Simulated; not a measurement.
# Al2C3: what a guessed cell relaxes into, part 2 of 2

The task: take a trial cell of Al2C3 to zero force and stress.

DFT PBE, scalar-relativistic, plane waves, PAW. Earlier steps stand in the parts before.

## (5) Spin check on a coarse mesh

Contents of input.yaml:

```yaml
crystal:
  lattice:
    - [3.9093573551, 0.0, 0.0]
    - [0.0, 3.9093573551, 0.0]
    - [0.0, 0.0, 3.9093573551]
  atoms:
    - { symbol: Al, position: [0.0, 0.0, 0.0] }
    - { symbol: Al, position: [0.5, 0.5, 0.5] }
    - { symbol: C, position: [0.5, 0.0, 0.0], spin: 1.0 }
    - { symbol: C, position: [0.0, 0.5, 0.0], spin: 1.0 }
    - { symbol: C, position: [0.0, 0.0, 0.5], spin: 1.0 }
basis:
  ecutwfc: 420
kpoints:
  mp_grid: { grid: [4, 4, 4] }
hamiltonian:
  xc: pbe
scf:
  occupations: { method: gaussian, width: 0.1 }
  lower_state_search: "off"
output:
  forces: true
  stress: true
  eigenvalues: true
  populations: true
magnetization:
  spin_polarized: true
```

On the command line:

```sh
$ dft run input.yaml --threads 1 --pin off --max-ram 2560MiB --backend cpu --events-out ev --progress --plain --runs-dir out
```

Standard output, cut to the lines that bear on the results:

```text
[...]
SCF converged after 21 iterations
Magnetization: 0.0001 μB (9.0000 up, 9.0000 down)
Absolute magnetization: 0.0001 μB (∫|ρ↑−ρ↓|, with the PAW one-centre terms)
Spin contamination: 0.0000 ħ² per cell (⟨S²⟩ above its minimum at these occupations)
Per-site moments (μB) at R_I (Å): [(3.1691879243688955e-6, 0.8063049544893751), (-1.863959638455468e-6, 1.1402874020474953), (1.3729751898328427e-5, 0.8063049544893751), (1.3729751898343143e-5, 0.8063049544893751), (1.372975189836465e-5, 0.8063049544893751)]
Free energy (F): -1816.986487 eV
[...]
E sigma→0 (E₀):  -1816.979387 eV
Entropy (-TS):   -0.014199 eV (-2.840 meV/atom)
Fermi energy:    6.738535 eV
[...]
--- Forces (eV/Å), atoms counted from 1 ---
  atom   1  Al    -0.00000000     0.00000000     0.00000000
  atom   2  Al     0.00000000    -0.00000000    -0.00000000
  atom   3  C     -0.00000000    -0.00000000    -0.00000000
  atom   4  C      0.00000000    -0.00000000     0.00000000
  atom   5  C      0.00000000     0.00000000     0.00000000
[...]
--- Stress (GPa, compression-positive) ---
       -0.303031       0.000000       0.000000
        0.000000      -0.303031       0.000000
        0.000000       0.000000      -0.303031
  P = ⅓ Tr σ = -0.3030 GPa (-3.030 kbar)
--- Band table (eV; the first three rows and the last of 20) ---
  k-point 0 ↑: bands = ["-6.9476", "-1.2273", "-1.2273", "1.9471", "1.9471", "1.9471", "5.3416", "7.5859", "7.5859", "7.5859", "7.8457", "7.8457", "7.8457", "14.4992", "14.4992", "15.1921"]
[...]
--- Löwdin populations: 5 sites ---
  site symbol       q [e]    m [muB]
     0     Al      2.2115     0.0000
     1     Al      2.1593    -0.0000
     2      C      4.4903     0.0000
     3      C      4.4903     0.0000
     4      C      4.4903     0.0000
  spilling = 0.008793 (of n_electrons = 18.000000)
```

It took 5.7 s on 1 thread of Intel Xeon at 2.70GHz, shared host; peak memory 0.3 GiB.

By site:

```csv
atom,Löwdin electrons
Al1,2.21
Al2,2.16
C3,4.49
C4,4.49
C5,4.49
```

The Löwdin counts miss 0.16 of the 18 electrons, which the atomic orbitals do not span, so they are no charges.

The same cell is solved with trial moments on C. The largest site moment that stays is 0.00 μB and the cell's total 0.00 μB. The workflow keeps spin only above 0.25 μB on a site, so the next run goes without spin.

## (6) Full relaxation

The end of the coarse run is made exact in the group found at a tolerance of 0.06 Å and reduced to its primitive cell.

Contents of input.yaml:

```yaml
crystal:
  lattice:
    - [3.9093573551, 0.0, 0.0]
    - [0.0, 3.9093573551, 0.0]
    - [0.0, 0.0, 3.9093573551]
  atoms:
    - { symbol: Al, position: [0.0, 0.0, 0.0] }
    - { symbol: Al, position: [0.5, 0.5, 0.5] }
    - { symbol: C, position: [0.5, 0.0, 0.0] }
    - { symbol: C, position: [0.0, 0.5, 0.0] }
    - { symbol: C, position: [0.0, 0.0, 0.5] }
basis:
  ecutwfc: 420
kpoints:
  mp_grid: { grid: [10, 10, 10] }
hamiltonian:
  xc: pbe
scf:
  occupations: { method: gaussian, width: 0.1 }
output:
  forces: true
  stress: true
  eigenvalues: true
relax:
  adjacent_minimum: "off"
  f_tol: 0.01
  max_steps: 80
  cell: { stress_tol: 0.05 }
```

On the command line:

```sh
$ dft run input.yaml --threads 1 --pin off --max-ram 2560MiB --backend cpu --events-out ev --progress --plain --runs-dir out
```

Standard output, cut to the lines that bear on the results:

```text
Warning: RAYON_NUM_THREADS=1 ignored (pool sized by the plan → 1); use --threads N
[...]
[... 4 set-up lines as earlier in the session ...]
[...]
Crystal: 5 atoms, lattice volume = 59.747 Å³
Basis set: ecut = 420 eV, 1189 PW (Γ), exchange–correlation on 54×54×54 points (8 copies of the dense FFT grid, shifted against one another)
Bands: 14, of which v1, the nominal top of the filled ones, is band 9 counted from 1 (8 counted from 0)
[... 1 set-up line as earlier in the session ...]
Space group: Pm-3m (ITA 221), of the structure as read, at distance tolerance 3.9e-5 Å
k-points: 56 of 1000
[...]
SCF iter   1: F=—  HF=-1817.052768 eV  |F-HF|=—  |Δ(HF+E_count)|=         —  Δρ=8.51e-3  dr2=4.18e-2  ethr=1.77e-3  ⟨swp⟩=6.3  Hψ=4774  notcnv=0
[...]
--- Band table (eV; the first three rows and the last of 56) ---
  k-point 0: bands = ["-6.9126", "-1.1537", "-1.1537", "2.0033", "2.0033", "2.0033", "5.4010", "7.6517", "7.6517", "7.6517", "7.9281", "7.9281", "7.9281", "14.5500"]
[...]
--- Relaxed structure (3 steps of the walk, 3 accepted, 1 SCFs on fresh bases) ---
  F+E_penalty+E_count = -1817.04035257 eV   max|allowed force component| = 7.330e-31 eV/Å   (the final SCF, on the basis selected at the relaxed cell)
  cell:  # Å, volume = 59.4091 Å³
    - [3.901973031795921, -9.62964972193618e-34, -6.419766481290786e-35]
    - [-9.62964972193618e-34, 3.901973031795921, 0.0]
    - [-6.419766481290786e-35, -8.024708101613482e-36, 3.901973031795921]
  atoms:
    - { symbol: Al, position: [-7.697596468882979e-38, -9.942728774723276e-38, 3.207331862915134e-38] }
    - { symbol: Al, position: [0.5, 0.5, 0.5] }
    - { symbol: C, position: [0.5, -6.735396911910874e-38, 3.207331863078453e-38] }
    - { symbol: C, position: [-7.697596470727794e-38, 0.5, 3.2073318631484987e-38] }
    - { symbol: C, position: [-1.282932744074956e-38, -9.942728775108332e-38, 0.5] }
```

Wall time 16 s (1 thread of Intel Xeon at 2.70GHz, shared host); peak memory 0.37 GiB.

Step by step:

```
step  E - E(step 1) (eV/cell)  largest force component (eV/Å)  pressure (GPa)  volume (Å³)
   1                   0.0000                          0.0000           -0.67        59.75
   2                  -0.0009                          0.0000           -0.27        59.55
   3                  -0.0013                          0.0000            0.00        59.41
   4                  -0.0007                          0.0000           -0.01        59.41
```

Step 1 is the start. Step 4 repeats the geometry before it on a plane-wave basis chosen anew for that cell, so its energy need not be comparable with the rows above.

|  | before | after | change |
| --- | --- | --- | --- |
| a (Å) | 3.909 | 3.902 | -0.2 % |
| b (Å) | 3.909 | 3.902 | -0.2 % |
| c (Å) | 3.909 | 3.902 | -0.2 % |
| volume (Å³/atom) | 11.95 | 11.88 | -0.6 % |
| shortest distance (Å) | 1.955 | 1.951 | -0.2 % |
| space group (0.01 Å) | Pm-3m | Pm-3m | same |

The run keeps the 48 symmetry operations of the start, so it could not have lowered the symmetry.

## (7) Summary of results

What follows sums up all 2 parts. Changes of volume or cell count from the first structure of part 1.

```
                              quantity                                                                      value
symmetry at the end (tolerance 0.05 Å)                                                space group Pm-3m (No. 221)
                     conventional cell  a = 3.902 Å, b = 3.902 Å, c = 3.902 Å, α = 90.00°, β = 90.00°, γ = 90.00°
                                volume                                                              11.88 Å³/atom
              energy over the elements                                                              +2.16 eV/atom
                       gap on the mesh                                                               none (metal)
```

The space group Pm-3m (No. 221) is kept, and the volume per atom shrinks by 14.0 % from the first guess. The formation energy is positive, so the separate elements lie lower. No finished test with a distortion of lower symmetry is shown, so the end may be a saddle point. Other magnetic orders were not searched.
